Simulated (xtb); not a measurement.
# CH6FInOSi (SMILES [CH3][In]([F])[O][SiH3]): GFN1-xTB

Aim: the vertical ionisation energy of CH6FInOSi at GFN1-xTB, from 2 runs. 

Program for the calculation: xtb 6.7.1.

21 further runs of the same task are left out: 21 set aside as unsound or not needed.

### Step 1. The structure to begin with

CH6FInOSi: 11 atoms, total charge 0, spin state singlet. As SMILES, `[CH3][In]([F])[O][SiH3]`. Geometry: a GFN2-xTB relaxation, a rough one for these elements and not checked as a minimum. This is one conformer, not always the lowest.

Bond lengths: C1–In2 2.219 Å, In2–F3 1.968 Å, In2–O4 1.966 Å, O4–Si5 1.612 Å, C1–H6 1.084 Å, C1–H7 1.083 Å, C1–H8 1.084 Å, Si5–H9 1.473 Å, Si5–H10 1.462 Å, Si5–H11 1.474 Å. Some angles: C1–In2–F3 123.8°, C1–In2–O4 127.3°, F3–In2–O4 108.9°, In2–O4–Si5 138.4°, In2–C1–H6 107.4°, In2–C1–H7 106.5°, In2–C1–H8 107.5°, O4–Si5–H9 110.2°, O4–Si5–H10 103.0°, O4–Si5–H11 110.3°.

### Step 2. Energy and forces at GFN1-xTB

The input, start.xyz:

```xyz
11
CH6FInOSi
C     -1.44735000    -0.81368000     1.59119000
In     0.61972000    -0.83660000     0.78402000
F      2.08975000    -1.88701000     1.56507000
O      1.29304000     0.12444000    -0.79303000
Si     0.77198000     1.23063000    -1.84387000
H     -2.12361000    -0.92319000     0.75141000
H     -1.51668000    -1.64381000     2.28306000
H     -1.59139000     0.13706000     2.09119000
H      0.44933000     2.48530000    -1.14336000
H      1.90123000     1.37114000    -2.76128000
H     -0.44602000     0.75572000    -2.52439000
```

Run with:

```bash
$ xtb start.xyz --gfn 1 --grad --json > xtb.out
```

What it wrote:

```text
* xtb version 6.7.1
   ID    Z sym.   atoms
    1    6 C      1
    2   49 In     2
    3    9 F      3
    4    8 O      4
    5   14 Si     5
    6    1 H      6-11

           -------------------------------------------------
          |                Calculation Setup                |
           -------------------------------------------------

          program call               : xtb start.xyz --gfn 1 --grad --json
          coordinate file            : start.xyz
          omp threads                :                     1

molecular fragmentation (1/2 indicates fragments):
11111111112
# atoms in fragment 1/2:    10     1
 fragment masses (1/2) :      194.95        1.01
CMA distance (Bohr)    :   6.384
constraining FC (au)   :  0.0500

           -------------------------------------------------
          |                 G F N 1 - x T B                 |
           -------------------------------------------------

      * Hamiltonian:
        H0-scaling (s, p, d)           1.850000    2.250000    2.000000
        zeta-weighting                 0.000000
      * Dispersion:
        s8                             2.400000
        a1                             0.630000
        a2                             5.000000
        s9                             0.000000
      * Repulsion:
        kExp                           1.500000
        rExp                           1.000000
      * Coulomb:
        alpha                          2.000000
        third order                    atomic
        anisotropic                    false
      * Halogen bond correction:
        rad-scale                      1.300000
        damping                        0.440000

          ...................................................
          :                      SETUP                      :
          :.................................................:
          :  # basis functions                  44          :
          :  # atomic orbitals                  42          :
          :  # shells                           24          :
          :  # electrons                        30          :
          :  # halogen bonds                     0          :
          :  max. iterations                   250          :
          :  Hamiltonian                  GFN1-xTB          :
          :  restarted?                      false          :
          :  GBSA solvation                  false          :
          :  PC potential                    false          :
          :  electronic temp.          300.0000000     K    :
          :  accuracy                    1.0000000          :
          :  -> integral cutoff          0.2500000E+02      :
          :  -> integral neglect         0.1000000E-07      :
          :  -> SCF convergence          0.1000000E-05 Eh   :
          :  -> wf. convergence          0.2000000E-04 e    :
          :  Broyden damping             0.4000000          :
          :  net charge                          0          :
          :  unpaired electrons                  0          :
          ...................................................

 iter      E             dE          RMSdq      gap      omega  full diag
   1    -18.7360515 -0.187361E+02  0.626E+00    4.78       0.0  T
   2    -18.7770004 -0.409489E-01  0.386E+00    4.20       1.0  T
   3    -18.7757004  0.130002E-02  0.947E-01    3.93       1.0  T
   4    -18.7804211 -0.472074E-02  0.322E-01    3.79       1.0  T
   5    -18.7809522 -0.531104E-03  0.671E-02    3.93       1.0  T
   6    -18.7810294 -0.771858E-04  0.633E-03    3.93       4.8  T
   7    -18.7810298 -0.378263E-06  0.257E-03    3.93      11.7  T
   8    -18.7810298 -0.137303E-07  0.175E-03    3.93      17.3  T
   9    -18.7810298 -0.287706E-07  0.338E-04    3.93      89.3  T
  10    -18.7810298 -0.910756E-09  0.170E-05    3.93    1771.0  T
  11    -18.7810298 -0.998313E-12  0.438E-06    3.93    6884.5  T

   *** convergence criteria satisfied after 11 iterations ***

         #    Occupation            Energy/Eh            Energy/eV
      -------------------------------------------------------------
         1        2.0000           -0.7647557             -20.8101
       ...           ...                  ...                  ...
         9        2.0000           -0.5020531             -13.6616
        10        2.0000           -0.4903509             -13.3431
        11        2.0000           -0.4563875             -12.4189
        12        2.0000           -0.4553026             -12.3894
        13        2.0000           -0.4473788             -12.1738
        14        2.0000           -0.4289407             -11.6721
        15        2.0000           -0.4265811             -11.6079 (HOMO)
        16                         -0.2821113              -7.6766 (LUMO)
        17                         -0.1665961              -4.5333
        18                         -0.1584617              -4.3120
        19                         -0.1465840              -3.9888
        20                         -0.1454243              -3.9572
       ...                                ...                  ...
        42                          1.4052101              38.2377
      -------------------------------------------------------------
                  HL-Gap            0.1444699 Eh            3.9312 eV
             Fermi-level           -0.3543462 Eh           -9.6423 eV

 SCC (total)                   0 d,  0 h,  0 min,  0.012 sec
 SCC setup                      ...        0 min,  0.000 sec (  0.748%)
 Dispersion                     ...        0 min,  0.000 sec (  0.402%)
 classical contributions        ...        0 min,  0.000 sec (  0.152%)
 integral evaluation            ...        0 min,  0.003 sec ( 24.103%)
 iterations                     ...        0 min,  0.004 sec ( 30.622%)
 molecular gradient             ...        0 min,  0.005 sec ( 42.870%)
 printout                       ...        0 min,  0.000 sec (  1.025%)

         :::::::::::::::::::::::::::::::::::::::::::::::::::::
         ::                     SUMMARY                     ::
         :::::::::::::::::::::::::::::::::::::::::::::::::::::
         :: total energy             -18.675551106823 Eh    ::
         :: gradient norm              0.044563881870 Eh/a0 ::
         :: HOMO-LUMO gap              3.931225054182 eV    ::
         ::.................................................::
         :: SCC energy               -18.781029822438 Eh    ::
         :: -> electrostatic           0.077247391291 Eh    ::
         :: repulsion energy           0.108618428153 Eh    ::
         :: dispersion energy         -0.003139712537 Eh    ::
         :: halogen bond corr.         0.000000000000 Eh    ::
         :: add. restraining           0.000000000000 Eh    ::
         :: total charge               0.000000000000 e     ::
         :::::::::::::::::::::::::::::::::::::::::::::::::::::

           -------------------------------------------------
          |                Property Printout                |
           -------------------------------------------------

    * Orbital Energies and Occupations

         #    Occupation            Energy/Eh            Energy/eV
      -------------------------------------------------------------
         1        2.0000           -0.7647557             -20.8101
       ...           ...                  ...                  ...
         3        2.0000           -0.6657864             -18.1170
         4        2.0000           -0.6211658             -16.9028
         5        2.0000           -0.5689710             -15.4825
         6        2.0000           -0.5453343             -14.8393
         7        2.0000           -0.5450689             -14.8321
         8        2.0000           -0.5110752             -13.9071
         9        2.0000           -0.5020531             -13.6616
        10        2.0000           -0.4903509             -13.3431
        11        2.0000           -0.4563875             -12.4189
        12        2.0000           -0.4553026             -12.3894
        13        2.0000           -0.4473788             -12.1738
        14        2.0000           -0.4289407             -11.6721
        15        2.0000           -0.4265811             -11.6079 (HOMO)
        16                         -0.2821113              -7.6766 (LUMO)
        17                         -0.1665961              -4.5333
        18                         -0.1584617              -4.3120
        19                         -0.1465840              -3.9888
        20                         -0.1454243              -3.9572
        21                         -0.1350116              -3.6739
        22                         -0.1157671              -3.1502
        23                         -0.1087950              -2.9605
        24                         -0.1009946              -2.7482
        25                         -0.0887770              -2.4157
        26                         -0.0631391              -1.7181
       ...                                ...                  ...
        42                          1.4052101              38.2377
      -------------------------------------------------------------
                  HL-Gap            0.1444699 Eh            3.9312 eV
             Fermi-level           -0.3543462 Eh           -9.6423 eV

  Mulliken/CM5 charges         n(s)   n(p)   n(d)
     1C    -0.08275 -0.23578   1.007  3.076  0.000
     2In    0.67314  0.76189   1.484  0.751  0.092
     3F    -0.38147 -0.41194   1.820  5.561  0.000
     4O    -0.43421 -0.50361   1.635  4.799  0.000
     5Si    0.32896  0.07655   1.169  1.734  0.768
     6H     0.05152  0.10370   0.948  0.000  0.000
     7H     0.05200  0.10431   0.948  0.000  0.000
     8H     0.05069  0.10277   0.949  0.000  0.000
     9H    -0.09173 -0.00609   1.092  0.000  0.000
    10H    -0.07216  0.01679   1.072  0.000  0.000
    11H    -0.09399 -0.00858   1.094  0.000  0.000

Wiberg/Mayer (AO) data.
largest (>0.10) Wiberg bond orders for each atom

 ---------------------------------------------------------------------------
     #   Z sym  total        # sym  WBO       # sym  WBO       # sym  WBO
 ---------------------------------------------------------------------------
     1   6 C    3.989 --     7 H    0.983     6 H    0.981     8 H    0.980
                             2 In   0.660     3 F    0.207     4 O    0.160
     2  49 In   2.209 --     3 F    0.729     1 C    0.660     4 O    0.641
     3   9 F    1.019 --     2 In   0.729     1 C    0.207
     4   8 O    2.443 --     5 Si   1.543     2 In   0.641     1 C    0.160
     5  14 Si   4.414 --     4 O    1.543    10 H    0.927     9 H    0.925
                            11 H    0.925
     6   1 H    1.002 --     1 C    0.981
     7   1 H    1.003 --     1 C    0.983
     8   1 H    1.003 --     1 C    0.980
     9   1 H    0.989 --     5 Si   0.925
    10   1 H    0.985 --     5 Si   0.927
    11   1 H    0.988 --     5 Si   0.925
 ---------------------------------------------------------------------------

Topologies differ in total number of bonds
Writing topology from bond orders to xtbtopo.mol

 dipole moment from electron density (au)
     X       Y       Z
  -2.0595   0.1370   0.6991  total (Debye):    5.539

           -------------------------------------------------
          | TOTAL ENERGY              -18.675551106823 Eh   |
          | GRADIENT NORM               0.044563881870 Eh/α |
          | HOMO-LUMO GAP               3.931225054182 eV   |
           -------------------------------------------------

------------------------------------------------------------------------
------------------------------------------------------------------------
 total:
 * wall-time:     0 d,  0 h,  0 min,  0.020 sec
 *  cpu-time:     0 d,  0 h,  0 min,  0.020 sec
 * ratio c/w:     1.000 speedup
 SCF:
 * wall-time:     0 d,  0 h,  0 min,  0.012 sec
 *  cpu-time:     0 d,  0 h,  0 min,  0.012 sec
 * ratio c/w:     1.000 speedup
```

Standard error:

```text
normal termination of xtb
```

It took 0.046 s on 1 thread of Intel Xeon Platinum 8488C (Sapphire Rapids), shared host.

[end of part 1 of 2]
